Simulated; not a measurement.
# Li3HfC2: from a guess to a relaxed structure, part 2 of 2

Aim: relax a trial structure of Li3HfC2 and see where it ends.

DFT PBE, scalar-relativistic, plane waves, PAW.

### 4 Relaxation on the finer mesh

The end of the coarse run is made exact in the group found at a tolerance of 0.06 Å and reduced to its primitive cell.

Contents of input.yaml:

```yaml
crystal:
  lattice:
    - [6.4424856766, 0.0, 0.0]
    - [-3.2212428383, 5.5793562594, 0.0]
    - [0.0, 0.0, 2.6381730956]
  atoms:
    - { symbol: Li, position: [0.5, 0.0, 0.5] }
    - { symbol: Li, position: [0.0, 0.5, 0.5] }
    - { symbol: Li, position: [0.5, 0.5, 0.5] }
    - { symbol: Hf, position: [0.0, 0.0, 0.5] }
    - { symbol: C, position: [0.3333333333, 0.6666666667, 0.5] }
    - { symbol: C, position: [0.6666666667, 0.3333333333, 0.5] }
basis:
  ecutwfc: 420
kpoints:
  mp_grid: { grid: [6, 6, 14] }
hamiltonian:
  xc: pbe
scf:
  occupations: { method: gaussian, width: 0.1 }
output:
  forces: true
  stress: true
  eigenvalues: true
  write_density: true
  write_potential: true
  elf: true
  volumetric_format: npy
relax:
  adjacent_minimum: "off"
  f_tol: 0.01
  max_steps: 80
  cell: { stress_tol: 0.05 }
```

Launch:

```bash
dft run input.yaml --threads 1 --pin off --max-ram 2048MiB --backend cpu --events-out ev --progress --plain --runs-dir out
```

What it wrote:

```text
Warning: RAYON_NUM_THREADS=1 ignored (pool sized by the plan → 1); use --threads N
Engine: dft, aarch64-unknown-linux-gnu
Pseudopotentials: kind: paw
Pseudopotential: Li, paw, valence charge 3, recommended cutoff 420 eV (normal), Li.paw
Pseudopotential: Hf, paw, valence charge 26, recommended cutoff 420 eV (normal), Hf.paw
Pseudopotential: C, paw, valence charge 4, recommended cutoff 420 eV (normal), C.paw
Functional definition: PBE
  parameter kappa = 0.804
  parameter beta = 0.06672455060314922
  exchange = pbe_x(kappa = kappa, mu = beta*pi^2/3)
  correlation = pbe_c(beta = beta)
Crystal: 6 atoms, lattice volume = 94.829 Å³
Basis set: ecut = 420 eV, 1857 PW (Γ), exchange–correlation on 90×90×36 points (8 copies of the dense FFT grid, shifted against one another)
Bands: 28, of which v1, the nominal top of the filled ones, is band 22 counted from 1 (21 counted from 0)
Symmetry: 24 space group operations
Space group: P6/mmm (ITA 191), of the structure as read, at distance tolerance 4.6e-5 Å
k-points: 56 of 504
Non-local potential: Li, projectors of the file, l = 0: 3, l = 1: 2, l = 2: 1
Non-local potential: Hf, projectors of the file, l = 0: 3, l = 1: 2, l = 2: 2, l = 3: 3
Non-local potential: C, projectors of the file, l = 0: 2, l = 1: 2, l = 2: 1
PAW form: soft (Blöchl's): semilocal exchange-correlation on the pseudo side does not see the compensation charge
PAW one-centre angular grid: Li, 110 points (default); XC on 64 Gauss nodes
PAW one-centre angular grid: Hf, 590 points (default); XC on 64 Gauss nodes
PAW one-centre angular grid: C, 110 points (default); XC on 64 Gauss nodes
Initial density: superposition of atomic densities (neutral atoms: chi_scale 0, normalization atom), corrected by the library's trained network
Initial wavefunctions: pseudopotential atomic-orbital guess
Functional: x = pbe(κ = 0.804, μ = 0.2195149727645171), c = pbe(β = 0.06672455060314922)
SCF iter   1: F=—  HF=-16826.837336 eV  |F-HF|=—  |Δ(HF+E_count)|=         —  Δρ=1.06e-2  dr2=3.07e-1  ethr=1.77e-3  ⟨swp⟩=4.8  Hψ=5522  notcnv=0
preconditioner: auto → Kerker (q_TF=auto, 2.391 Å⁻¹)  [metal: Δε(μ)=0.024 eV  Ē_g=9.471 eV  σ=0.100 eV  W_gap=0.13  n_scr=20 (ndim 8)  ℏωp=20.5 eV  f_vac=0.000  D(μ)=4.23/eV (n_scr^D=32)]
SCF iter   2: F=—  HF=-16826.822620 eV  |F-HF|=—  |Δ(HF+E_count)|=   1.47e-2  Δρ=5.72e-3  dr2=7.75e-2  ethr=7.14e-4  ⟨swp⟩=1.0  Hψ=2017  notcnv=0
SCF iter   3: F=—  HF=-16826.817145 eV  |F-HF|=—  |Δ(HF+E_count)|=   5.47e-3  Δρ=1.21e-3  dr2=2.17e-3  ethr=1.80e-4  ⟨swp⟩=1.1  Hψ=1514  notcnv=0  defer=1
SCF iter   4: F=—  HF=-16826.817167 eV  |F-HF|=—  |Δ(HF+E_count)|=   2.22e-5  Δρ=7.78e-4  dr2=4.13e-4  ethr=5.06e-6  ⟨swp⟩=2.1  Hψ=2674  notcnv=0  defer=1
SCF iter   5: F=—  HF=-16826.816823 eV  |F-HF|=—  |Δ(HF+E_count)|=   3.45e-4  Δρ=2.15e-4  dr2=3.41e-5  ethr=9.61e-7  ⟨swp⟩=2.1  Hψ=2483  notcnv=0  defer=1
SCF iter   6: F=—  HF=-16826.816804 eV  |F-HF|=—  |Δ(HF+E_count)|=   1.90e-5  Δρ=4.80e-5  dr2=1.99e-6  ethr=7.93e-8  ⟨swp⟩=2.0  Hψ=2066  notcnv=0  defer=5
SCF iter   7: F=—  HF=-16826.816804 eV  |F-HF|=—  |Δ(HF+E_count)|=   8.92e-7  Δρ=1.66e-5  dr2=3.26e-7  ethr=4.63e-9  ⟨swp⟩=2.0  Hψ=2637  notcnv=0  defer=5
SCF iter   8: F=-16826.816805 eV  HF=-16826.816805 eV  |F-HF|=9.79e-9  |Δ(HF+E_count)|=   7.24e-8  Δρ=4.01e-6  dr2=1.98e-8  ethr=2.33e-10  ⟨swp⟩=10.1  Hψ=9923  notcnv=0
SCF 1 converged in 8 iterations: F = -16826.816805 eV  dr2 = 1.98e-8
relax step   1: F+E_penalty+E_count = -16826.81680454 eV  Δ(F+E_penalty+E_count) = +0.000e0 eV  max|allowed force component| = 5.551e-17 eV/Å  Δτ_max = 0.0000 Å  P = -0.432 GPa  Ω = 94.829 Å³  (8 SCF iters, dr2 threshold 1.00e-7 eV, accepted)
Crystal: 6 atoms, lattice volume = 92.742 Å³
Basis set: ecut = 420 eV, 1821 PW (Γ), exchange–correlation on 90×90×36 points (8 copies of the dense FFT grid, shifted against one another)
Initial density: handed on by an earlier stage of this run
Initial wavefunctions: those handed on with the density
iter 1 solved again at ethr=6.71e-4 eV; its pass at ethr=3.10e-3 eV (dr2=2.88e-1 eV) is discarded
SCF iter   1: F=—  HF=-16826.861217 eV  |F-HF|=—  |Δ(HF+E_count)|=         —  Δρ=8.42e-3  dr2=3.01e-1  ethr=6.71e-4  ⟨swp⟩=1.0  Hψ=7786  notcnv=0
preconditioner: auto → Kerker (q_TF=auto, 2.400 Å⁻¹)  [metal: Δε(μ)=0.013 eV  Ē_g=9.619 eV  σ=0.100 eV  W_gap=0.07  n_scr=18 (ndim 8)  ℏωp=20.8 eV  f_vac=0.000  D(μ)=4.41/eV (n_scr^D=32)]
SCF iter   2: F=—  HF=-16826.842499 eV  |F-HF|=—  |Δ(HF+E_count)|=   1.87e-2  Δρ=3.54e-3  dr2=5.72e-2  ethr=6.71e-4  ⟨swp⟩=1.0  Hψ=1568  notcnv=0
SCF iter   3: F=—  HF=-16826.837881 eV  |F-HF|=—  |Δ(HF+E_count)|=   4.62e-3  Δρ=7.83e-4  dr2=1.29e-3  ethr=1.33e-4  ⟨swp⟩=1.0  Hψ=1568  notcnv=0
SCF iter   4: F=—  HF=-16826.838088 eV  |F-HF|=—  |Δ(HF+E_count)|=   2.08e-4  Δρ=5.29e-4  dr2=2.28e-4  ethr=3.00e-6  ⟨swp⟩=2.0  Hψ=2784  notcnv=0
SCF iter   5: F=—  HF=-16826.837802 eV  |F-HF|=—  |Δ(HF+E_count)|=   2.86e-4  Δρ=1.63e-4  dr2=5.16e-5  ethr=5.30e-7  ⟨swp⟩=2.3  Hψ=2649  notcnv=0
SCF iter   6: F=—  HF=-16826.837781 eV  |F-HF|=—  |Δ(HF+E_count)|=   2.15e-5  Δρ=6.35e-5  dr2=6.39e-6  ethr=1.20e-7  ⟨swp⟩=2.7  Hψ=2608  notcnv=0
SCF iter   7: F=—  HF=-16826.837780 eV  |F-HF|=—  |Δ(HF+E_count)|=   6.86e-8  Δρ=1.81e-5  dr2=6.57e-7  ethr=1.49e-8  ⟨swp⟩=2.1  Hψ=2057  notcnv=0
SCF iter   8: F=-16826.837780 eV  HF=-16826.837780 eV  |F-HF|=7.29e-9  |Δ(HF+E_count)|=   2.55e-8  Δρ=2.25e-6  dr2=5.57e-9  ethr=1.40e-9  ⟨swp⟩=9.2  Hψ=10431  notcnv=0
SCF 2 converged in 8 iterations: F = -16826.837780 eV  dr2 = 5.57e-9
relax step   2: F+E_penalty+E_count = -16826.83778046 eV  Δ(F+E_penalty+E_count) = -2.098e-2 eV  max|allowed force component| = 3.701e-17 eV/Å  Δτ_max = 0.0000 Å  P = +0.444 GPa  Ω = 92.742 Å³  energy of the carried Pulay correction = +1.258e-3 eV  (8 SCF iters, dr2 threshold 6.00e-7 eV, accepted)
Crystal: 6 atoms, lattice volume = 93.406 Å³
iter 1 solved again at ethr=6.50e-7 eV; its pass at ethr=3.10e-3 eV (dr2=2.79e-4 eV) is discarded
SCF iter   1: F=—  HF=-16826.838630 eV  |F-HF|=—  |Δ(HF+E_count)|=         —  Δρ=4.31e-4  dr2=2.23e-4  ethr=6.50e-7  ⟨swp⟩=2.0  Hψ=7224  notcnv=0
preconditioner: auto → Kerker (q_TF=auto, 2.397 Å⁻¹)  [metal: Δε(μ)=0.043 eV  Ē_g=9.589 eV  σ=0.100 eV  W_gap=0.24  n_scr=18 (ndim 8)  ℏωp=20.7 eV  f_vac=0.000  D(μ)=3.92/eV (n_scr^D=32)]
SCF iter   2: F=—  HF=-16826.838558 eV  |F-HF|=—  |Δ(HF+E_count)|=   7.15e-5  Δρ=2.34e-4  dr2=7.13e-5  ethr=5.19e-7  ⟨swp⟩=1.0  Hψ=1568  notcnv=0
SCF iter   3: F=—  HF=-16826.838541 eV  |F-HF|=—  |Δ(HF+E_count)|=   1.79e-5  Δρ=4.07e-5  dr2=1.78e-6  ethr=1.66e-7  ⟨swp⟩=2.0  Hψ=1996  notcnv=0
SCF iter   4: F=—  HF=-16826.838541 eV  |F-HF|=—  |Δ(HF+E_count)|=   4.12e-7  Δρ=2.74e-5  dr2=5.43e-7  ethr=4.14e-9  ⟨swp⟩=2.0  Hψ=2726  notcnv=0
iter 5 did not close the SCF: its close was put off for the readings that it lacked (scf_convergence_deferred on its scf_iter line)
SCF iter   5: F=-16826.838541 eV  HF=-16826.838541 eV  |F-HF|=1.28e-7  |Δ(HF+E_count)|=   2.76e-7  Δρ=1.16e-5  dr2=1.27e-7  ethr=1.26e-9  ⟨swp⟩=2.4  Hψ=2441  notcnv=0
SCF iter   6: F=-16826.838541 eV  HF=-16826.838541 eV  |F-HF|=1.45e-8  |Δ(HF+E_count)|=   6.18e-9  Δρ=2.83e-6  dr2=9.70e-9  ethr=2.94e-10  ⟨swp⟩=6.3  Hψ=10599  notcnv=0
SCF 3 converged in 6 iterations: F = -16826.838541 eV  dr2 = 9.70e-9
relax step   3: F+E_penalty+E_count = -16826.83854067 eV  Δ(F+E_penalty+E_count) = -7.602e-4 eV  max|allowed force component| = 1.103e-16 eV/Å  Δτ_max = 0.0000 Å  P = +0.137 GPa  Ω = 93.406 Å³  energy of the carried Pulay correction = +7.806e-4 eV  (6 SCF iters, dr2 threshold 6.00e-7 eV, accepted)
Crystal: 6 atoms, lattice volume = 93.718 Å³
iter 1 solved again at ethr=4.77e-6 eV; its pass at ethr=3.10e-3 eV (dr2=2.05e-3 eV) is discarded
SCF iter   1: F=—  HF=-16826.838741 eV  |F-HF|=—  |Δ(HF+E_count)|=         —  Δρ=7.83e-4  dr2=2.13e-3  ethr=4.77e-6  ⟨swp⟩=2.2  Hψ=6775  notcnv=0
preconditioner: auto → Kerker (q_TF=auto, 2.396 Å⁻¹)  [metal: Δε(μ)=0.031 eV  Ē_g=9.587 eV  σ=0.100 eV  W_gap=0.17  n_scr=18 (ndim 8)  ℏωp=20.7 eV  f_vac=0.000  D(μ)=4.07/eV (n_scr^D=32)]
SCF iter   2: F=—  HF=-16826.838616 eV  |F-HF|=—  |Δ(HF+E_count)|=   1.25e-4  Δρ=3.36e-4  dr2=4.38e-4  ethr=4.77e-6  ⟨swp⟩=1.0  Hψ=1568  notcnv=0
SCF iter   3: F=—  HF=-16826.838585 eV  |F-HF|=—  |Δ(HF+E_count)|=   3.12e-5  Δρ=5.36e-5  dr2=3.80e-6  ethr=1.02e-6  ⟨swp⟩=1.0  Hψ=1568  notcnv=0
SCF iter   4: F=—  HF=-16826.838554 eV  |F-HF|=—  |Δ(HF+E_count)|=   3.10e-5  Δρ=3.87e-5  dr2=7.96e-7  ethr=8.85e-9  ⟨swp⟩=2.0  Hψ=2775  notcnv=0
SCF iter   5: F=—  HF=-16826.838553 eV  |F-HF|=—  |Δ(HF+E_count)|=   4.06e-7  Δρ=1.56e-5  dr2=1.39e-7  ethr=1.85e-9  ⟨swp⟩=2.5  Hψ=2583  notcnv=0
SCF iter   6: F=-16826.838553 eV  HF=-16826.838553 eV  |F-HF|=1.03e-8  |Δ(HF+E_count)|=   4.47e-8  Δρ=3.87e-6  dr2=1.52e-8  ethr=2.63e-10  ⟨swp⟩=8.3  Hψ=10222  notcnv=0
SCF 4 converged in 6 iterations: F = -16826.838553 eV  dr2 = 1.52e-8
relax step   4: F+E_penalty+E_count = -16826.83855337 eV  Δ(F+E_penalty+E_count) = -1.270e-5 eV  max|allowed force component| = 9.637e-17 eV/Å  Δτ_max = 0.0000 Å  P = +0.002 GPa  Ω = 93.718 Å³  energy of the carried Pulay correction = +5.412e-4 eV  (6 SCF iters, dr2 threshold 1.13e-7 eV, accepted)
Initial wavefunctions: pseudopotential atomic-orbital guess (no wavefunctions were taken with the density)
iter 1 solved again at ethr=5.12e-8 eV; its pass at ethr=3.10e-3 eV (dr2=2.20e-5 eV) is discarded
SCF iter   1: F=—  HF=-16826.838257 eV  |F-HF|=—  |Δ(HF+E_count)|=         —  Δρ=4.22e-5  dr2=1.71e-7  ethr=5.12e-8  ⟨swp⟩=3.0  Hψ=10043  notcnv=0
preconditioner: auto → Kerker (q_TF=auto, 2.396 Å⁻¹)  [metal: Δε(μ)=0.042 eV  Ē_g=9.585 eV  σ=0.100 eV  W_gap=0.23  n_scr=18 (ndim 8)  ℏωp=20.7 eV  f_vac=0.000  D(μ)=4.01/eV (n_scr^D=32)]
SCF iter   2: F=—  HF=-16826.838231 eV  |F-HF|=—  |Δ(HF+E_count)|=   2.62e-5  Δρ=2.27e-5  dr2=5.05e-8  ethr=3.97e-10  ⟨swp⟩=2.0  Hψ=2760  notcnv=0
SCF iter   3: F=—  HF=-16826.838232 eV  |F-HF|=—  |Δ(HF+E_count)|=   1.06e-6  Δρ=3.10e-6  dr2=5.24e-9  ethr=1.17e-10  ⟨swp⟩=2.0  Hψ=2440  notcnv=0
SCF iter   4: F=—  HF=-16826.838232 eV  |F-HF|=—  |Δ(HF+E_count)|=   7.23e-9  Δρ=1.24e-6  dr2=2.62e-9  ethr=1.22e-11  ⟨swp⟩=2.0  Hψ=2771  notcnv=0
SCF iter   5: F=—  HF=-16826.838232 eV  |F-HF|=—  |Δ(HF+E_count)|=  2.55e-11  Δρ=7.93e-7  dr2=9.20e-10  ethr=6.10e-12  ⟨swp⟩=2.0  Hψ=1927  notcnv=0
SCF iter   6: F=—  HF=-16826.838232 eV  |F-HF|=—  |Δ(HF+E_count)|=  5.17e-10  Δρ=2.49e-7  dr2=9.59e-11  ethr=2.14e-12  ⟨swp⟩=2.2  Hψ=1944  notcnv=0
SCF iter   7: F=-16826.838232 eV  HF=-16826.838232 eV  |F-HF|=7.28e-12  |Δ(HF+E_count)|=  1.09e-11  Δρ=5.98e-8  dr2=4.00e-12  ethr=1.00e-12  ⟨swp⟩=5.1  Hψ=6086  notcnv=0
SCF 5 converged in 7 iterations: F = -16826.838232 eV  dr2 = 4.00e-12
relax step   5: F+E_penalty+E_count = -16826.83823194 eV  Δ(F+E_penalty+E_count) = +3.214e-4 eV  max|allowed force component| = 1.110e-16 eV/Å  Δτ_max = 0.0000 Å  P = -0.003 GPa  Ω = 93.718 Å³  stress off target by 4.28e-2 GPa  SCF on the basis re-selected at this cell (its energy is not comparable with the rows above)  (7 SCF iters)
basis re-selected at this cell: Δ(F+E_penalty+E_count) = +3.214e-4 eV, ΔP = -0.006 GPa vs the last step (what re-selecting the basis moved, of the pressure what is left beyond the Pulay correction that the steps carried, after the strain that the cell walked since its last selection, with what the two solves' SCF thresholds leave and, on support functions, any second-order correction that the steps lacked; it is no measure of the basis error at this ecutwfc). This SCF's stress stands 4.28e-2 GPa from its target on what of the cell is left free (relax.cell.stress_tol is 5.00e-2 GPa) and its largest allowed force component is 1.11e-16 eV/Å (relax.f_tol is 1.00e-2 eV/Å): within both
SCF converged after 7 iterations
Free energy (F): -16826.838232 eV
Harris-Foulkes:  -16826.838232 eV  (|F-HF|=7.28e-12)
Internal energy: -16826.818193 eV  (E = F + TS)
E sigma→0 (E₀):  -16826.828213 eV
Entropy (-TS):   -0.020039 eV (-3.340 meV/atom)
Fermi energy:    6.139030 eV
--- Per-component energies (eV) ---
  E_band       = -546.918196
  E_kinetic    = 651.441084
  E_local      = -8787.399328  (includes V_loc(G=0)·N_el)
  E_nonlocal   = -1286.923344
  E_hartree    = 3959.532273
  E_xc         = -421.838920
  E_vxc        = -417.850406  (∫ρ·V_xc dr)
  E_paw        = -7186.379950  (= ΣΔE_a)
  E_vpaw       = 1374.749248  (= ΣTr[D̂ρ^β])
  E_aug_tail   = 0.000062  (compensation charges beyond the density's cutoff)
  E_ewald      = -3755.250070
  E_smearing   = -0.020039  (= −TS)
  E_closure    = -0.000000  (closes the sum)
  Σ components = -16826.838232   (vs F -16826.838232, Δ=0.00e0)
--- Forces (eV/Å), atoms counted from 1 ---
  atom   1  Li     0.00000000    -0.00000000     0.00000000
  atom   2  Li     0.00000000     0.00000000     0.00000000
  atom   3  Li    -0.00000000     0.00000000     0.00000000
  atom   4  Hf     0.00000000     0.00000000     0.00000000
  atom   5  C     -0.00000000    -0.00000000     0.00000000
  atom   6  C     -0.00000000     0.00000000     0.00000000
  max |Σ_I F_I| component: 2.78e-17 eV/Å
--- Stress (GPa, compression-positive) ---
        0.016336       0.000000       0.000000
       -0.000000       0.016336       0.000000
        0.000000       0.000000      -0.042754
  P = ⅓ Tr σ = -0.0034 GPa (-0.034 kbar)
--- Band table (eV; the first three rows and the last of 56) ---
  k-point 0: bands = ["-56.6392", "-38.5949", "-38.5865", "-38.5865", "-25.4350", "-25.4350", "-23.8124", "-6.6275", "-6.6270", "-6.5238", "-6.5238", "-6.4663", "-6.4663", "-6.3189", "-3.6685", "-3.6015", "2.3518", "3.7895", "3.7895", "4.0194", "4.0194", "5.2282", "7.4974", "7.4974", "8.3068", "8.3068", "10.1372", "10.3648"]
  k-point 1: bands = ["-56.6279", "-38.5930", "-38.5846", "-38.5846", "-25.4205", "-25.4205", "-23.9465", "-6.6272", "-6.6267", "-6.5171", "-6.5171", "-6.4689", "-6.4689", "-6.3357", "-3.5910", "-3.5211", "2.6701", "3.8593", "3.8593", "4.0987", "4.0987", "5.4053", "7.5582", "7.5582", "8.2278", "8.2278", "9.7072", "10.0004"]
  k-point 2: bands = ["-56.5961", "-38.5876", "-38.5794", "-38.5794", "-25.3795", "-25.3795", "-24.3110", "-6.6263", "-6.6258", "-6.4978", "-6.4978", "-6.4759", "-6.4759", "-6.3774", "-3.3622", "-3.2828", "3.4983", "4.0602", "4.0602", "4.3334", "4.3334", "5.9955", "7.7342", "7.7342", "7.8971", "7.8971", "8.6438", "9.0557"]
  k-point 55: bands = ["-56.4058", "-38.5523", "-38.5523", "-38.5487", "-26.1888", "-25.1332", "-25.1332", "-6.6212", "-6.6205", "-6.5399", "-6.5163", "-6.5163", "-6.3665", "-6.3665", "-1.1547", "-1.1547", "3.3772", "3.3772", "4.8340", "4.8340", "5.7072", "6.3169", "6.3169", "6.3532", "8.5554", "8.5554", "8.8169", "8.9472"]
--- Relaxed structure (4 steps of the walk, 4 accepted, 1 SCFs on fresh bases) ---
  F+E_penalty+E_count = -16826.83823194 eV   max|allowed force component| = 1.110e-16 eV/Å   (the final SCF, on the basis selected at the relaxed cell)
  cell:  # Å, volume = 93.7182 Å³
    - [6.48597773545738, -1.8139378691311696e-34, 0.0]
    - [-3.24298886772869, 5.617021487286357, 0.0]
    - [0.0, 0.0, 2.572423173967221]
  atoms:
    - { symbol: Li, position: [0.5, 3.6556427199179214e-35, 0.49999999999999994] }
    - { symbol: Li, position: [0.0, 0.5, 0.49999999999999994] }
    - { symbol: Li, position: [0.5, 0.5, 0.49999999999999994] }
    - { symbol: Hf, position: [-1.5489836081794202e-35, 3.2960713048440273e-35, 0.49999999999999994] }
    - { symbol: C, position: [0.3333333333333333, 0.6666666666666667, 0.49999999999999994] }
    - { symbol: C, position: [0.6666666666666669, 0.33333333333333326, 0.49999999999999994] }
```

Wall time 46 s (1 thread of Arm Neoverse V2, shared host); peak memory 0.51 GiB.

The steps of the relaxation:

```
step  E - E(step 1) (eV/cell)  largest force component (eV/Å)  pressure (GPa)  volume (Å³)
   1                   0.0000                          0.0000           -0.43        94.83
   2                  -0.0210                          0.0000            0.44        92.74
   3                  -0.0217                          0.0000            0.14        93.41
   4                  -0.0217                          0.0000            0.00        93.72
   5                  -0.0214                          0.0000            0.00        93.72
```

Step 1 is the start. Step 5 repeats the geometry before it on a plane-wave basis chosen anew for that cell, so its energy need not be comparable with the rows above.

|  | before | after | change |
| --- | --- | --- | --- |
| a (Å) | 6.442 | 6.486 | +0.7 % |
| b (Å) | 6.442 | 6.486 | +0.7 % |
| c (Å) | 2.638 | 2.572 | -2.5 % |
| volume (Å³/atom) | 15.80 | 15.62 | -1.2 % |
| shortest distance (Å) | 1.860 | 1.872 | +0.7 % |
| space group (0.01 Å) | P6/mmm | P6/mmm | same |

The run keeps the 24 symmetry operations of the start, so it could not have lowered the symmetry.

Density in a lattice plane of the grid's cell (edges 6.49 and 6.49 Å, at 0.500 of the third edge), which holds Li and Hf and C.

Ten even steps from ' ' (0.05 e/Å³) to '@' (34.09 e/Å³):
```
**--..                ....                ..--**
..                                          ::::
                                                
                                                
                                                
                                                
                                                
                                                
....                    ....                    
::..                  ..::..                  ..
..                    ....                    ..
                                                
                                                
                                                
                                                
                                                
                                                
..::::                                          
****--..                ....                ..--
@@##::                ..::..                ::##
```
Columns run along the first of these edges and rows up along the second, over one cell in 24 and 20 even steps from the bottom left corner. Atoms in the plane (fractional): Li at (0.50, 0.00), Li at (1.00, 0.50), Li at (0.50, 0.50), Hf at (1.00, 0.00), C at (0.33, 0.67), C at (0.67, 0.33).

ELF in the same plane.

Ten even steps from ' ' (0.02) to '@' (0.97):
```
%%%%**::    ....    ==%%##--    ....    --##%%%%
##++::    ::--::..    ..    ..::::..    --**##%%
::    ..::==++****++====++**++==--..    ..--====
    ..::==**##%%%%%%%%%%%%##**==--..        ..  
....::==**%%%%%%%%##%%@@%%%%**==::....          
......==##%%%%**::--##@@%%**--..................
      ::##%%%%--..++%%%%++..      ..----==--::  
  ..  ..**%%%%**##%%##--  ....    --++++++==..  
@@%%::..**%%@@@@%%##::::##@@++  ::**####**--  --
@@%%::..##%%%%%%##::::%%@@%%::::##%%%%%%##..::%%
@@--  --**####**::  ++@@##::::##%%@@@@%%**..::%%
    ..==++++++--    ....  --##%%##**%%%%**..  ..
    ::--==----..      ..++%%%%++..--%%%%##::    
....................--**%%@@##--::**%%%%##==....
..          ....::==**%%%%@@%%##%%%%%%%%**==::..
    ..        ..--==**##%%%%%%%%%%%%##**==::..  
::====--..    ..--==++**++====++****++==::..    
##%%##**--    ..::::..    ..    ..::--::    ::++
%%%%%%##--    ....    --##%%==    ....    ::**%%
%%%%%%++..  ....    --@@@@@@--    ....  ..++%%%%
```
Columns run along the first of these edges and rows up along the second, over one cell in 24 and 20 even steps from the bottom left corner. Atoms in the plane (fractional): Li at (0.50, 0.00), Li at (1.00, 0.50), Li at (0.50, 0.50), Hf at (1.00, 0.00), C at (0.33, 0.67), C at (0.67, 0.33).

Both are smooth fields of the valence electrons: close to the nuclei they are not physical.

Maxima of ELF outside the ion cores: 0.90 beside C, off the lines to its neighbours, 0.7 Å from C; 0.88 on the C–Li line, 0.7 Å from C; 0.48 between the atoms, 1.7 Å from Hf.

### 5 Summary of results

What follows sums up all 2 parts. Changes of volume or cell count from the first structure of part 1.

| quantity | value |
| --- | --- |
| symmetry at the end (tolerance 0.05 Å) | space group P6/mmm (No. 191) |
| conventional cell | a = 6.486 Å, b = 6.486 Å, c = 2.572 Å, α = 90.00°, β = 90.00°, γ = 120.00° |
| volume | 15.62 Å³/atom |
| energy over the elements | +1.75 eV/atom |
| gap on the mesh | none (metal) |

What this shows: The space group P6/mmm (No. 191) is kept, and the volume per atom grows by 16.5 % from the first guess. With a positive formation energy it can't be a ground state. No finished test with a distortion of lower symmetry is shown, so the end may be a saddle point. The runs treat Hf without spin-orbit coupling.
